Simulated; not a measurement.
# GdB2Ru3 (element-swapped structure): how the settings move a single-point run, part 3 of 3

Question: which choices in the input matter for GdB2Ru3 (element-swapped structure)?

Reference level DFT r2SCAN+U, plane waves, PAW, scalar-relativistic, collinear spin. Earlier steps stand in the parts before.

### Step 5. Variant: hubbard.sites [{species: Gd, l: f, u_eff: 2.0}], hubbard.double_counting fll, projectors left out

Input file input.yaml:

```yaml
crystal:
  lattice:
    - [5.56865181, 0.0, 0.0]
    - [-2.78432541, 4.82259894, 0.0]
    - [0.0, 0.0, 3.01008236]
  atoms:
    - { symbol: Gd, position: [0.0, 0.0, 0.0], spin: 7.2 }
    - { symbol: Ru, position: [0.5, 0.0, 0.5], spin: -0.5 }
    - { symbol: Ru, position: [0.5, 0.5, 0.5], spin: -0.5 }
    - { symbol: Ru, position: [0.0, 0.5, 0.5], spin: -0.5 }
    - { symbol: B, position: [0.3333, 0.6667, 0.0] }
    - { symbol: B, position: [0.6666, 0.3333, 0.0] }
kpoints:
  mp_grid: { grid: [4, 4, 6], shift: [0, 0, 0] }
magnetization:
  spin_polarized: true
scf:
  occupations: { method: fermi_dirac }
hamiltonian:
  pseudopotentials: { kind: paw }
  xc: r2scan
  hubbard: { sites: [{ species: Gd, l: f, u_eff: 2.0 }], double_counting: fll }
basis:
  ecutwfc: 500
output:
  forces: true
  stress: true
  eigenvalues: true
```

Command:

```bash
$ dft run input.yaml --threads 1 --pin off --max-ram 2560MiB --backend cpu --events-out ev --progress --plain --runs-dir out
```

What it wrote:

```text
Warning: crystal.lattice misses the space group found at crystal.symmetry.tolerance 1.0e-5 in a digit that the deck types, which is why this is a warning: making the lattice exact moves one of its numbers by a whole unit of that number's last typed decimal, or more. The operation that it misses by the most changes a squared length by the fraction 2.05e-7. The run uses the lattice that is a stretch of the typed one, with no rotation, onto the one that keeps every operation to a double's rounding (on a very oblique basis the stretch itself rounds by more); the deck's lattice vector that moved farthest moved by 2.86e-7 Å. To run the lattice as typed, set crystal.symmetry.tolerance under 2.05e-7, the least fraction by which an operation that the lattice misses changes a squared length (the same key also sets how far an atom may lie from its image, so lowering it can lose operations that the atoms keep only within it), or set crystal.symmetry.detect: false (a key that needs symmetry detection or time reversal refuses this as the deck is read). crystal.lattice made exact, in Å and degrees: [[5.568651809999993, -2.85788086464207e-7, 0.0], [-2.7843256574999966, 4.822599082894062, 0.0], [0.0, 0.0, 3.01008236]]. Pasted over the deck's crystal.lattice, beside positions in fractional coordinates, it runs the same cell (given as lengths and angles, that cell in the form's own orientation, a rigid turn of the misfit's size from the one run here, for which a checkpoint.post_process_only pass over this run's state can be refused: where this run relaxes nothing, give such a pass this deck's own crystal.lattice, as typed; behind a relaxation, as crystal.lattice, the state's own cell, identity.cell in its checkpoint.json), and a matrix so pasted ends this notice, except on a very skew basis of the lattice, where the rounding of the pasted numbers themselves can read as a misfit: the cell is then moved again, and that move is told again. The lattice as run is in this notice's lattice.as_run_ang field (Run.prep()["deck_notices"] in Python, the deck_notice line of an events file, deck_notices of dft run --dry-run=json, or deck_notices in record.json in the deck's checkpoint.write directory).
Warning: RAYON_NUM_THREADS=1 ignored (pool sized by the plan → 1); use --threads N
Gd: projections on atomic orbitals take those of the free atom [Kr 4d10] 4f7 5s2 5p6 5d1 6s2, of charge +0.00 (hamiltonian.pseudopotentials.projection_atoms); the dataset's partial waves leave at most 2.5e-4 of an orbital's norm unspanned inside its sphere
Ru: projections on atomic orbitals take those of the free atom [Ar 3d10] 4s2 4p6 4d7 5s1, of charge +0.00 (hamiltonian.pseudopotentials.projection_atoms); the dataset's partial waves leave at most 8.1e-6 of an orbital's norm unspanned inside its sphere
B: projections on atomic orbitals take those of the free atom [He] 2s2 2p1, of charge +0.00 (hamiltonian.pseudopotentials.projection_atoms); the dataset's partial waves leave at most 3.0e-9 of an orbital's norm unspanned inside its sphere
Engine: dft, x86_64-unknown-linux-gnu
Pseudopotentials: kind: paw
Pseudopotential: Gd, paw, valence charge 18, recommended cutoff 500 eV (meta_gga), Gd.paw
Pseudopotential: Ru, paw, valence charge 16, recommended cutoff 500 eV (meta_gga), Ru.paw
Pseudopotential: B, paw, valence charge 3, recommended cutoff 500 eV (meta_gga), B.paw
Functional definition: r2SCAN
  parameter k0 = 0.174
  parameter k1 = 0.065
  parameter a1 = 4.9479
  exchange = r2scan_x(k0 = k0, k1 = k1, a1 = a1)
  correlation = r2scan_c
Crystal: 6 atoms, lattice volume = 80.837 Å³
Basis set: ecut = 500 eV, 2081 PW (Γ), exchange–correlation on 180×180×96 points (64 copies of the dense FFT grid, shifted against one another)
Bands: 49, of which v1, the nominal top of the filled ones, is band 36 counted from 1 (35 counted from 0)
Symmetry: 4 space group operations
Space group: Amm2 (ITA 38), of the structure as read, at distance tolerance 4.3e-5 Å
Magnetic group: BNS 38.187 (UNI 285), of the structure as read, at distance tolerance 4.3e-5 Å
k-points: 28 of 96 (time reversal used)
Non-local potential: Gd, projectors of the file, l = 0: 3, l = 1: 2, l = 2: 2, l = 3: 3
Non-local potential: Ru, projectors of the file, l = 0: 3, l = 1: 2, l = 2: 2, l = 3: 1
Non-local potential: B, projectors of the file, l = 0: 2, l = 1: 2, l = 2: 1
PAW form: soft (Blöchl's): semilocal exchange-correlation on the pseudo side does not see the compensation charge
PAW frozen core: Gd, regenerated for the run's functional (the file was generated under x = pbe(κ = 0.804, μ = 0.2195149727645171), c = pbe(β = 0.06672455060314922))
PAW frozen core: Ru, regenerated for the run's functional (the file was generated under x = pbe(κ = 0.804, μ = 0.2195149727645171), c = pbe(β = 0.06672455060314922))
PAW frozen core: B, regenerated for the run's functional (the file was generated under x = pbe(κ = 0.804, μ = 0.2195149727645171), c = pbe(β = 0.06672455060314922))
PAW one-centre angular grid: Gd, 2702 points (default); XC on 224 Gauss nodes
PAW one-centre angular grid: Ru, 590 points (default); XC on 160 Gauss nodes
PAW one-centre angular grid: B, 302 points (default); XC on 160 Gauss nodes
Initial density: superposition of atomic densities (chi_scale 0.1, normalization cell, long waves kept (reshape's long-wave potential 0.00 eV rms))
Starting moments: Σ|m| = 8.7 μB on 4 of 6 sites
Initial wavefunctions: pseudopotential atomic-orbital guess
Functional: x = r2scan, c = r2scan; τ floored in thin density (d = 2e-4 eV/Å³)
SCF iter   1: F=—  HF=-27343.863474 eV  |F-HF|=—  |Δ(HF+E_count)|=         —  Δρ=1.14e-1 (↑1.08e-1 ↓1.14e-1)  dr2=7.14e1  dr2_τ=8.02e-1  dr2_m=1.77e-1  M=6.277 μB ∫|m|=8.268 μB  β_m=1.00  ethr=3.10e-3  ⟨swp⟩=6.0  Hψ=9450  notcnv=0  defer=3
Mixer restart at iter 1: flushing history
preconditioner: auto → Kerker (q_TF=auto, 2.676 Å⁻¹)  [metal: Δε(μ)=0.040 eV  Ē_g=9.512 eV  σ=0.100 eV  W_gap=0.10  n_scr=32 (ndim 8)  ℏωp=28.0 eV  f_vac=0.000  D(μ)=5.20/eV (n_scr^D=56)]
spin=Collinear: Kerker preconditioning applied to the charge; magnetization (m = ρ↑ − ρ↓) channel mixes plain (no charge-response kernel on spin).
SCF iter   2: F=—  HF=-27334.180437 eV  |F-HF|=—  |Δ(HF+E_count)|=    9.68e0  Δρ=4.28e-2 (↑4.19e-2 ↓4.28e-2)  dr2=8.23e0  dr2_τ=2.14e-1  dr2_m=2.63e-2  M=6.416 μB ∫|m|=8.279 μB  β_m=1.00  ethr=3.10e-3  ⟨swp⟩=3.4  Hψ=6296  notcnv=0  defer=43  κ⁻¹=1.0e0(r=1)
SCF iter   3: F=—  HF=-27333.531443 eV  |F-HF|=—  |Δ(HF+E_count)|=   6.49e-1  Δρ=1.53e-2 (↑1.35e-2 ↓1.53e-2)  dr2=3.24e-1  dr2_τ=6.60e-3  dr2_m=8.05e-3  M=6.503 μB ∫|m|=8.199 μB  β_m=1.00  ethr=3.10e-3  ⟨swp⟩=3.2  Hψ=5273  notcnv=0  defer=55  κ⁻¹=2.8e-2(r=2)
SCF iter   4: F=—  HF=-27333.865102 eV  |F-HF|=—  |Δ(HF+E_count)|=   3.34e-1  Δρ=1.09e-2 (↑1.04e-2 ↓1.09e-2)  dr2=1.91e-1  dr2_τ=2.83e-3  dr2_m=2.89e-3  M=6.543 μB ∫|m|=8.119 μB  β_m=1.00  ethr=4.50e-4  ⟨swp⟩=2.4  Hψ=4375  notcnv=0  defer=62  κ⁻¹=5.5e-4(r=3)
SCF iter   5: F=—  HF=-27334.283407 eV  |F-HF|=—  |Δ(HF+E_count)|=   4.18e-1  Δρ=4.48e-3 (↑4.05e-3 ↓4.48e-3)  dr2=4.29e-2  dr2_τ=4.54e-4  dr2_m=2.90e-3  M=6.655 μB ∫|m|=8.034 μB  β_m=1.00  ethr=2.66e-4  ⟨swp⟩=2.5  Hψ=5336  notcnv=0  defer=64  κ⁻¹=1.2e-4(r=4)
SCF iter   6: F=—  HF=-27334.314689 eV  |F-HF|=—  |Δ(HF+E_count)|=   3.13e-2  Δρ=3.13e-3 (↑3.13e-3 ↓2.91e-3)  dr2=2.46e-2  dr2_τ=1.75e-4  dr2_m=1.44e-3  M=6.680 μB ∫|m|=8.041 μB  β_m=1.00  ethr=5.95e-5  ⟨swp⟩=2.0  Hψ=3444  notcnv=0  defer=64  κ⁻¹=6.3e-5(r=5)
SCF iter   7: F=—  HF=-27334.319693 eV  |F-HF|=—  |Δ(HF+E_count)|=   5.00e-3  Δρ=1.62e-3 (↑1.62e-3 ↓1.58e-3)  dr2=6.54e-3  dr2_τ=6.91e-5  dr2_m=1.23e-4  M=6.697 μB ∫|m|=8.090 μB  β_m=1.00  ethr=3.41e-5  ⟨swp⟩=2.0  Hψ=4773  notcnv=0  defer=64  κ⁻¹=9.6e-6(r=6)
SCF iter   8: F=—  HF=-27334.318979 eV  |F-HF|=—  |Δ(HF+E_count)|=   7.13e-4  Δρ=7.84e-4 (↑7.84e-4 ↓7.58e-4)  dr2=1.04e-3  dr2_τ=2.78e-5  dr2_m=5.96e-5  M=6.694 μB ∫|m|=8.130 μB  β_m=1.00  ethr=9.08e-6  ⟨swp⟩=2.0  Hψ=4641  notcnv=0  defer=64  κ⁻¹=8.1e-6(r=7)
SCF iter   9: F=—  HF=-27334.321130 eV  |F-HF|=—  |Δ(HF+E_count)|=   2.15e-3  Δρ=3.43e-4 (↑3.35e-4 ↓3.43e-4)  dr2=2.92e-4  dr2_τ=2.95e-6  dr2_m=1.71e-6  M=6.683 μB ∫|m|=8.138 μB  β_m=1.00  ethr=1.45e-6  ⟨swp⟩=2.0  Hψ=4348  notcnv=0  defer=64  κ⁻¹=9.2e-7(r=8)
SCF iter  10: F=—  HF=-27334.321445 eV  |F-HF|=—  |Δ(HF+E_count)|=   3.15e-4  Δρ=2.49e-4 (↑2.30e-4 ↓2.49e-4)  dr2=1.55e-4  dr2_τ=2.00e-6  dr2_m=5.58e-7  M=6.679 μB ∫|m|=8.142 μB  β_m=1.00  ethr=4.06e-7  ⟨swp⟩=2.0  Hψ=3917  notcnv=0  defer=64  κ⁻¹=2.4e-6(r=8)
SCF iter  11: F=—  HF=-27334.321543 eV  |F-HF|=—  |Δ(HF+E_count)|=   9.76e-5  Δρ=9.38e-5 (↑9.38e-5 ↓7.44e-5)  dr2=1.01e-5  dr2_τ=3.64e-7  dr2_m=1.89e-6  M=6.672 μB ∫|m|=8.144 μB  β_m=1.00  ethr=2.15e-7  ⟨swp⟩=2.0  Hψ=4631  notcnv=0  defer=64  κ⁻¹=8.2e-6(r=8)
SCF iter  12: F=—  HF=-27334.321562 eV  |F-HF|=—  |Δ(HF+E_count)|=   1.87e-5  Δρ=5.22e-5 (↑5.22e-5 ↓4.92e-5)  dr2=3.78e-6  dr2_τ=1.29e-7  dr2_m=3.68e-7  M=6.670 μB ∫|m|=8.148 μB  β_m=1.00  ethr=1.41e-8  ⟨swp⟩=2.0  Hψ=4498  notcnv=0  defer=64  κ⁻¹=4.9e-6(r=8)
SCF iter  13: F=—  HF=-27334.321576 eV  |F-HF|=—  |Δ(HF+E_count)|=   1.42e-5  Δρ=2.12e-5 (↑2.12e-5 ↓1.98e-5)  dr2=6.51e-7  dr2_τ=1.07e-8  dr2_m=6.94e-8  M=6.669 μB ∫|m|=8.151 μB  β_m=1.00  ethr=5.25e-9  ⟨swp⟩=2.0  Hψ=4797  notcnv=0  defer=64  κ⁻¹=1.7e-5(r=8)
SCF iter  14: F=—  HF=-27334.321577 eV  |F-HF|=—  |Δ(HF+E_count)|=   1.46e-6  Δρ=1.52e-5 (↑1.52e-5 ↓1.20e-5)  dr2=2.55e-7  dr2_τ=7.41e-9  dr2_m=4.13e-8  M=6.669 μB ∫|m|=8.151 μB  β_m=1.00  ethr=9.04e-10  ⟨swp⟩=2.0  Hψ=4688  notcnv=0  defer=64  κ⁻¹=5.8e-6(r=8)
SCF iter  15: F=-27334.321578 eV  HF=-27334.321578 eV  |F-HF|=5.07e-8  |Δ(HF+E_count)|=   4.11e-7  Δρ=6.77e-6 (↑6.77e-6 ↓6.36e-6)  dr2=7.76e-8  dr2_τ=1.32e-9  dr2_m=4.05e-9  M=6.669 μB ∫|m|=8.151 μB  ethr=1.39e-10  ⟨swp⟩=8.4  Hψ=11673  notcnv=0
SCF 1 converged in 15 iterations: F = -27334.321578 eV  dr2 = 7.76e-8
this state was not tested for a lower state beside it, because the mixer in use, unlike msr1, does not test its closes by its own steps (another_mixer; see scf.mixing.algorithm and scf.lower_state_search)
SCF converged after 15 iterations
Magnetization: 6.6687 μB (39.3343 up, 32.6657 down)
Absolute magnetization: 8.1510 μB (∫|ρ↑−ρ↓|, with the PAW one-centre terms)
Spin contamination: 0.5606 ħ² per cell (⟨S²⟩ above its minimum at these occupations)
Per-site moments (μB) at R_I (Å): [(7.161945256774316, 1.2416589735), (-0.20857367004059174, 0.9083241107635992), (-0.2087658957975426, 0.9083237339103782), (-0.20876589579754315, 0.9083237339103782), (0.006603718517167364, 0.9083237339103782), (0.006603718517167596, 0.9083237339103782)]
Free energy (F): -27334.321578 eV
Harris-Foulkes:  -27334.321578 eV  (|F-HF|=5.07e-8)
Internal energy: -27334.188907 eV  (E = F + TS)
E sigma→0 (E₀):  -27334.255242 eV
Entropy (-TS):   -0.132671 eV (-22.112 meV/atom)
Fermi energy:    18.218213 eV
--- Per-component energies (eV) ---
  E_band       = -293.215261
  E_kinetic    = 2042.617758
  E_local      = -6249.628940  (includes V_loc(G=0)·N_el)
  E_nonlocal   = 1336.720913
  E_hartree    = 2231.474357
  E_xc         = -842.347215
  E_vxc        = -1168.399194  (∫ρ·V_xc dr)
  E_hubbard    = 0.055822  (on-site DFT+U / exact-exchange correction)
  E_vhub       = -6.927990  (the Hubbard potential's part of the band-sum identity)
  E_paw        = -17065.097061  (= ΣΔE_a)
  E_vpaw       = -786.500949  (= ΣTr[D̂ρ^β])
  E_aug_tail   = 0.000267  (compensation charges beyond the density's cutoff)
  E_vtau       = 75.959556  (kinetic-family band-sum trace: ∫τ·v_τ [+ j·A + Jᵃ·Aᵃ] dr)
  E_ewald      = -8787.354383
  E_core_change = -0.630426  (= ΣΔE_core)
  E_smearing   = -0.132671  (= −TS)
  E_closure    = -0.000000  (closes the sum)
  Σ components = -27334.321578   (vs F -27334.321578, Δ=0.00e0)
--- Forces (eV/Å), atoms counted from 1 ---
  atom   1  Gd     0.00014466    -0.00000000    -0.00000000
  atom   2  Ru     0.00046116    -0.00000000    -0.00000000
  atom   3  Ru    -0.00132917     0.00103346     0.00000000
  atom   4  Ru    -0.00132917    -0.00103346    -0.00000000
  atom   5  B      0.00102640    -0.00161656     0.00000000
  atom   6  B      0.00102640     0.00161656    -0.00000000
  max |Σ_I F_I| component: 2.79e-7 eV/Å
--- Stress (GPa, compression-positive) ---
       -5.839549       0.000000       0.000000
        0.000000      -5.828546      -0.000000
        0.000000      -0.000000      -3.085475
  P = ⅓ Tr σ = -4.9179 GPa (-49.179 kbar)
--- Band table (eV; the first three rows and the last of 56) ---
  k-point 0 ↑: bands = ["-56.1287", "-56.0637", "-56.0635", "-28.2827", "-25.8862", "-25.4313", "-25.4311", "-25.3231", "-25.2492", "-25.2489", "-25.0688", "-25.0687", "-24.9292", "-4.9733", "-4.9733", "-4.3987", "7.5469", "11.8942", "12.2044", "12.2044", "12.2285", "12.2288", "12.4094", "12.4094", "12.4153", "12.4385", "12.6286", "13.3121", "13.4160", "13.9205", "14.9124", "14.9128", "16.8200", "16.8202", "17.4637", "17.4639", "17.6666", "17.6675", "18.4341", "18.4346", "18.7199", "18.8075", "20.2607", "20.6752", "21.5985", "21.5986", "24.5445", "24.5456", "24.5996"]
  k-point 1 ↑: bands = ["-56.1245", "-56.0598", "-56.0595", "-28.2394", "-25.8786", "-25.4246", "-25.4245", "-25.3785", "-25.3015", "-25.3012", "-25.0638", "-25.0638", "-24.9251", "-4.9211", "-4.9211", "-4.8641", "8.0615", "10.8387", "12.2414", "12.2414", "12.3323", "12.3481", "12.3481", "12.4353", "12.4822", "12.8565", "12.8566", "13.3947", "14.3092", "14.7305", "15.2266", "15.2270", "15.2369", "15.2375", "17.6338", "17.6341", "17.8403", "17.8407", "18.4480", "18.8700", "18.8703", "19.7596", "20.2787", "20.3817", "21.3709", "21.3709", "23.0401", "23.0402", "24.9793"]
  k-point 2 ↑: bands = ["-56.1163", "-56.0518", "-56.0516", "-28.1512", "-25.8635", "-25.4880", "-25.4113", "-25.4111", "-25.4049", "-25.4046", "-25.0539", "-25.0539", "-24.9167", "-5.7091", "-4.8148", "-4.8148", "9.4140", "9.6918", "12.2116", "12.2989", "12.2989", "12.3260", "12.3260", "12.4279", "12.4713", "12.7794", "13.8659", "13.8662", "14.2243", "14.2245", "15.1850", "16.0855", "16.0862", "16.1255", "17.1559", "17.1564", "17.8214", "17.9819", "17.9820", "18.0135", "18.0137", "19.7988", "20.3150", "20.6084", "20.6084", "22.6682", "24.2362", "24.2366", "24.8681"]
  k-point 27 ↓: bands = ["-56.3211", "-56.2997", "-56.2784", "-25.9245", "-25.7631", "-25.7162", "-25.6855", "-25.6570", "-25.5852", "-25.4357", "-25.3542", "-25.2986", "-24.3455", "-3.5402", "-2.0786", "-2.0732", "9.8319", "10.6466", "12.0669", "13.4530", "13.6642", "13.9885", "14.8375", "14.9634", "15.1737", "15.2067", "15.9299", "16.5945", "17.2065", "17.4965", "17.7701", "18.1628", "19.1516", "19.1813", "19.6930", "19.7709", "20.9523", "21.1582", "21.4080", "21.5861", "21.6517", "21.6591", "21.7064", "21.7951", "22.2077", "24.1178", "24.2670", "24.4222", "25.5078"]
Occupation matrices written to <dir>
```

Wall time 37 s (1 thread, shared host); peak memory 0.92 GiB.

Changing the Hubbard U moves the energy by -520.0 meV/atom, and the pressure goes from -4.4 to -4.9 GPa and the absolute moment goes from 8.74 to 8.15 μB. The U term adds an energy of its own, so the shift says nothing about which run is better. Cost: 15 SCF cycles against 17.

### Step 6. Comparison

The summary covers parts 1 to 3.

```csv
run,ending,energy change,pressure (GPa),abs. moment (μB),force (eV/Å),cycles,time
reference,converged,0,-4.4,8.74,0.00,17,43 s
"1: mp_grid.grid [1, 1, 2], lower_state_search light",converged,+730.5 meV/atom,6.5,10.32,0.00,17,14 s
"2: preconditioner local_kerker, chi_scale 0.0, ecutwfc 350 eV",converged,+17.5 meV/atom,-4.3,8.73,0.00,16,28 s
"3: hubbard.sites [{species: Gd, l: f, u_eff: 2.0}], hubbard.double_counting fll, projectors left out",converged,-520.0 meV/atom (U changed: no physical gain or loss),-4.9,8.15,0.00,15,37 s
```

Residual by cycle in the longest SCF loop of each run; runs are numbered as in the table. The quantity is the density residual dr2, in eV.

```csv
cycle,reference,run 1,run 2,run 3
1,63,85.7,16.4,71.4
2,7.66,8.62,3.89,8.23
4,0.201,0.495,0.236,0.191
5,0.0409,0.22,0.0269,0.0429
7,0.00443,0.0319,4.3e-4,0.00654
8,8.3e-4,0.00697,2.8e-4,0.00104
10,1.3e-4,0.00284,9.7e-6,1.5e-4
11,9.7e-6,1.6e-4,4.3e-6,1.0e-5
13,1.4e-6,1.6e-5,1.6e-6,6.5e-7
14,5.6e-7,3.5e-6,4.3e-7,2.5e-7
16,6.7e-8,2.5e-7,2.1e-8,-
17,3.0e-8,9.8e-8,-,-
```

Of the converged runs whose energies compare with the reference's, «mp_grid.grid [1, 1, 2], lower_state_search light» moves the energy most (+730.5 meV/atom). Run 2 ran under the cutoff that the potentials recommend, as the log warns, so basis error is mixed into its values. A changed U is a change of model: its shifts are not errors of convergence. Of the variants the dearest is «hubbard.sites [{species: Gd, l: f, u_eff: 2.0}], hubbard.double_counting fll, projectors left out» (37 s), the cheapest «mp_grid.grid [1, 1, 2], lower_state_search light» (14 s), on a shared host.

The reference is no final answer either: its magnetic state comes from one start and may not be the lowest; the structure is made up and not relaxed.
